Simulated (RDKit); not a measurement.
**One shape, several levels: C3H5FSi (SMILES C#CC(F)[SiH3])**

Aim: a comparison of 3 runs (MMFF94, UFF, extended Hückel) of C3H5FSi. 

The calculation is run with RDKit 2026.09.1.

## 1. The molecule

C3H5FSi: 10 atoms, total charge 0, spin state singlet. As SMILES, `C#CC(F)[SiH3]`. The coordinates come from a GFN2-xTB relaxation.

Bond lengths: C1–C2 1.197 Å, C2–C3 1.442 Å, C3–F4 1.396 Å, C3–Si5 1.933 Å, C1–H6 1.049 Å, C3–H7 1.098 Å, Si5–H8 1.459 Å, Si5–H9 1.461 Å, Si5–H10 1.462 Å. Some angles: C1–C2–C3 177.7°, C2–C3–F4 110.0°, C2–C3–Si5 112.1°, F4–C3–Si5 107.7°, C2–C1–H6 178.6°, C2–C3–H7 109.4°, F4–C3–H7 105.4°, Si5–C3–H7 111.9°, C3–Si5–H8 107.6°, C3–Si5–H9 106.3°.

## 2. The energy at MMFF94 (run 1)

Contents of mol.xyz:

```xyz
10

C     -1.784100     1.161100    -1.094820
C     -0.882730     0.407230    -0.864140
C      0.164930    -0.536270    -0.560340
F     -0.354170    -1.831640    -0.522470
Si     0.989190    -0.182720     1.151680
H     -2.557010     1.839330    -1.301300
H      0.900140    -0.540200    -1.375340
H     -0.057010    -0.246360     2.166810
H      1.998850    -1.221220     1.344270
H      1.581910     1.150750     1.055640
```

Contents of job.py:

```python
import json
import numpy as np
from rdkit import Chem
from rdkit.Chem import AllChem
from rdkit.Chem import rdDetermineBonds

m = Chem.MolFromXYZFile("mol.xyz")
rdDetermineBonds.DetermineBonds(m, charge=0)
print("perceived SMILES:", Chem.MolToSmiles(Chem.RemoveHs(m)))
symbols = [a.GetSymbol() for a in m.GetAtoms()]
start = m.GetConformer().GetPositions().copy()

props = AllChem.MMFFGetMoleculeProperties(m, mmffVariant="MMFF94")
ff = AllChem.MMFFGetMoleculeForceField(m, props)
e = ff.CalcEnergy()
g = np.array(ff.CalcGrad()).reshape(-1, 3)
print(f"MMFF94 energy {e:.5f} kcal/mol, gradient norm {np.linalg.norm(g):.4f} kcal/mol/angstrom")
print("atom  type  charge   gradient")
for i, a in enumerate(symbols):
    print(f"{a:<2}{i + 1:<3} {props.GetMMFFAtomType(i):4d} {props.GetMMFFPartialCharge(i):8.4f}  " + " ".join(f"{c:9.4f}" for c in g[i]))
names = ["Bond", "Angle", "StretchBend", "Oop", "Torsion", "VdW", "Ele"]
terms = []
for name in names:
    for other in names:
        getattr(props, f"SetMMFF{other}Term")(other == name)
    terms.append(AllChem.MMFFGetMoleculeForceField(m, props).CalcEnergy())
    print(f"{name:<12} {terms[-1]:11.5f} kcal/mol")
json.dump(dict(symbols=symbols, start=start.tolist(), energy=e, gradient=g.tolist(), charges_other=[props.GetMMFFPartialCharge(i) for i in range(len(symbols))], atom_types=[str(props.GetMMFFAtomType(i)) for i in range(len(symbols))], energy_term_names=names, energy_terms=terms), open("results.json", "w"))
```

Launch:

```console
$ python job.py
```

What it wrote:

```text
perceived SMILES: C#C[C@H](F)[SiH3]
MMFF94 energy 33.69340 kcal/mol, gradient norm 59.9131 kcal/mol/angstrom
atom  type  charge   gradient
C 1      4  -0.1770    -6.5566    1.0723    0.8135
C 2      4  -0.2000    15.1131    0.2288    0.3521
C 3      1   0.4595   -15.0103   26.2984   -8.0010
F 4     11  -0.3400    -3.6846  -22.9501   -1.3855
Si5     19   0.6805    11.4221    9.1261   30.7013
H 6      5   0.1770    11.7990   -8.7148    2.8224
H 7      5   0.0000    -3.5779   -1.0026   -6.2178
H 8      5  -0.2000     4.6597   -0.5979  -10.5133
H 9      5  -0.2000    -8.3536    4.6407   -5.0258
H 10     5  -0.2000    -5.8109   -8.1009   -3.5459
Bond             2.82691 kcal/mol
Angle            1.16872 kcal/mol
StretchBend     -1.21017 kcal/mol
Oop              0.00000 kcal/mol
Torsion          0.00435 kcal/mol
VdW              0.10042 kcal/mol
Ele             30.80315 kcal/mol
```

It took 0.12 s on 1 thread of Intel Xeon 6975P-C (Granite Rapids), shared host.

## 3. A single-point energy at UFF (run 2)

Contents of mol.sdf:

```

     RDKit          3D

 10  9  0  0  0  0  0  0  0  0999 V2000
   -1.7841    1.1611   -1.0948 C   0  0  0  0  0  0  0  0  0  0  0  0
   -0.8827    0.4072   -0.8641 C   0  0  0  0  0  0  0  0  0  0  0  0
    0.1649   -0.5363   -0.5603 C   0  0  2  0  0  0  0  0  0  0  0  0
   -0.3542   -1.8316   -0.5225 F   0  0  0  0  0  0  0  0  0  0  0  0
    0.9892   -0.1827    1.1517 Si  0  0  0  0  0  4  0  0  0  0  0  0
   -2.5570    1.8393   -1.3013 H   0  0  0  0  0  0  0  0  0  0  0  0
    0.9001   -0.5402   -1.3753 H   0  0  0  0  0  0  0  0  0  0  0  0
   -0.0570   -0.2464    2.1668 H   0  0  0  0  0  0  0  0  0  0  0  0
    1.9988   -1.2212    1.3443 H   0  0  0  0  0  0  0  0  0  0  0  0
    1.5819    1.1508    1.0556 H   0  0  0  0  0  0  0  0  0  0  0  0
  2  1  3  0
  3  2  1  0
  4  3  1  0
  5  3  1  0
  6  1  1  0
  3  7  1  6
  8  5  1  0
  9  5  1  0
 10  5  1  0
M  END
$$$$
```

Contents of job.py:

```python
import json
import numpy as np
from rdkit import Chem
from rdkit.Chem import AllChem

mol = Chem.MolFromMolFile("mol.sdf", removeHs=False)
symbols = [a.GetSymbol() for a in mol.GetAtoms()]
start = mol.GetConformer().GetPositions().copy()

ff = AllChem.UFFGetMoleculeForceField(mol)
e = ff.CalcEnergy()
g = np.array(ff.CalcGrad()).reshape(-1, 3)
print(f"UFF energy {e:.5f} kcal/mol, gradient norm {np.linalg.norm(g):.4f} kcal/mol/angstrom")
json.dump(dict(symbols=symbols, start=start.tolist(), energy=e, gradient=g.tolist()), open("results.json", "w"))
```

Launch:

```console
$ python job.py
```

What it wrote:

```text
UFF energy 1.67591 kcal/mol, gradient norm 67.6416 kcal/mol/angstrom
```

It took 0.12 s on 1 thread of Intel Xeon 6975P-C (Granite Rapids), shared host.

## 4. Energy and one-electron properties at extended Hückel (run 3)

mol.xyz is that of step 2.

Contents of run.py:

```python
# eht eht with RDKit
import json
import numpy as np
from rdkit import Chem
from rdkit.Chem import AllChem
from rdkit.Chem import rdDetermineBonds
from rdkit.Chem import rdEHTTools

mol = Chem.MolFromXYZFile("mol.xyz")
symbols = [a.GetSymbol() for a in mol.GetAtoms()]
start = mol.GetConformer().GetPositions().copy()

ok, res = rdEHTTools.RunMol(mol, keepOverlapAndHamiltonianMatrices=True)
if not ok:
    raise RuntimeError("the extended Hueckel run failed")
eps = np.array(res.GetOrbitalEnergies())
nel = res.numElectrons
homo = (nel + 1) // 2 - 1
print(f"{res.numOrbitals} orbitals, {nel} valence electrons, sum of one-electron energies {res.totalEnergy:.4f} eV")
for i in range(max(0, homo - 8), min(len(eps), homo + 4)):
    print(f"{i + 1:4d} {eps[i]:10.4f} eV", "(HOMO)" if i == homo else "(LUMO)" if i == homo + 1 else "")
q = np.array(res.GetAtomicCharges())
print("Mulliken charges:", " ".join(f"{a}{i + 1}={c:+.3f}" for i, (a, c) in enumerate(zip(symbols, q))))
op = res.GetReducedOverlapPopulationMatrix()
pairs = [(k, i, op[i * (i + 1) // 2 + k]) for i in range(len(symbols)) for k in range(i) if abs(op[i * (i + 1) // 2 + k]) > 0.1]
print("reduced overlap populations above 0.1")
for k, i, p in pairs:
    print(f"  {symbols[k]}{k + 1}-{symbols[i]}{i + 1} {p:7.3f}")
json.dump(dict(symbols=symbols, start=start.tolist(), energy=res.totalEnergy * 23.060548, homo=eps[homo], lumo=eps[homo + 1] if homo + 1 < len(eps) else None, orbital_energies=eps.round(4).tolist(), charges_mulliken=q.tolist(), bond_orders=[[k + 1, i + 1, round(p, 4)] for k, i, p in pairs], nel=nel), open("results.json", "w"))
```

Launch:

```console
$ python run.py
```

What it wrote:

```text
25 orbitals, 28 valence electrons, sum of one-electron energies -537.9695 eV
   6   -18.3400 eV
   7   -18.1085 eV
   8   -17.1344 eV
   9   -15.1375 eV
  10   -14.9787 eV
  11   -14.5180 eV
  12   -13.8176 eV
  13   -13.4210 eV
  14   -12.4541 eV (HOMO)
  15    -6.9229 eV (LUMO)
  16    -6.4431 eV
  17     3.0463 eV
Mulliken charges: C1=-0.324 C2=+0.053 C3=+0.395 F4=-0.615 Si5=+0.996 H6=+0.117 H7=+0.027 H8=-0.215 H9=-0.216 H10=-0.218
reduced overlap populations above 0.1
  C1-C2   1.914
  C2-C3   0.869
  C3-F4   0.425
  C3-Si5   0.631
  C1-H6   0.797
  C3-H7   0.779
  Si5-H8   0.748
  Si5-H9   0.744
  Si5-H10   0.746
```

Wall time 0.12 s (1 thread of Intel Xeon 6975P-C (Granite Rapids), shared host).

Atomic charges (e):

| atom | Mulliken |
| --- | --- |
| C1 | -0.324 |
| C2 | +0.053 |
| C3 | +0.395 |
| F4 | -0.615 |
| Si5 | +0.996 |
| H6 | +0.117 |
| H7 | +0.027 |
| H8 | -0.215 |
| H9 | -0.216 |
| H10 | -0.218 |

## 5. All runs side by side

| run | level | task | energy (Eh) | largest force (eV/Å) | wall time |
| --- | --- | --- | --- | --- | --- |
| 1 | MMFF94 | energy | 0.053694 | 1.475 | 0.12 s |
| 2 | UFF | energy | 0.002671 | 2.028 | 0.12 s |
| 3 | extended Hückel | properties | -19.770013 | – | 0.12 s |

## 6. What came out

| quantity | value |
| --- | --- |
| run 3: sum of orbital energies | -19.77001 Eh |
| run 3: HOMO energy | -12.45 eV |
| run 3: LUMO energy | -6.92 eV |
| run 3: HOMO–LUMO gap | 5.53 eV |

**Reading.** Force-field and semi-empirical energies have zeros of their own, so their totals don't compare. All runs together took 0.36 s, the longest 0.12 s.
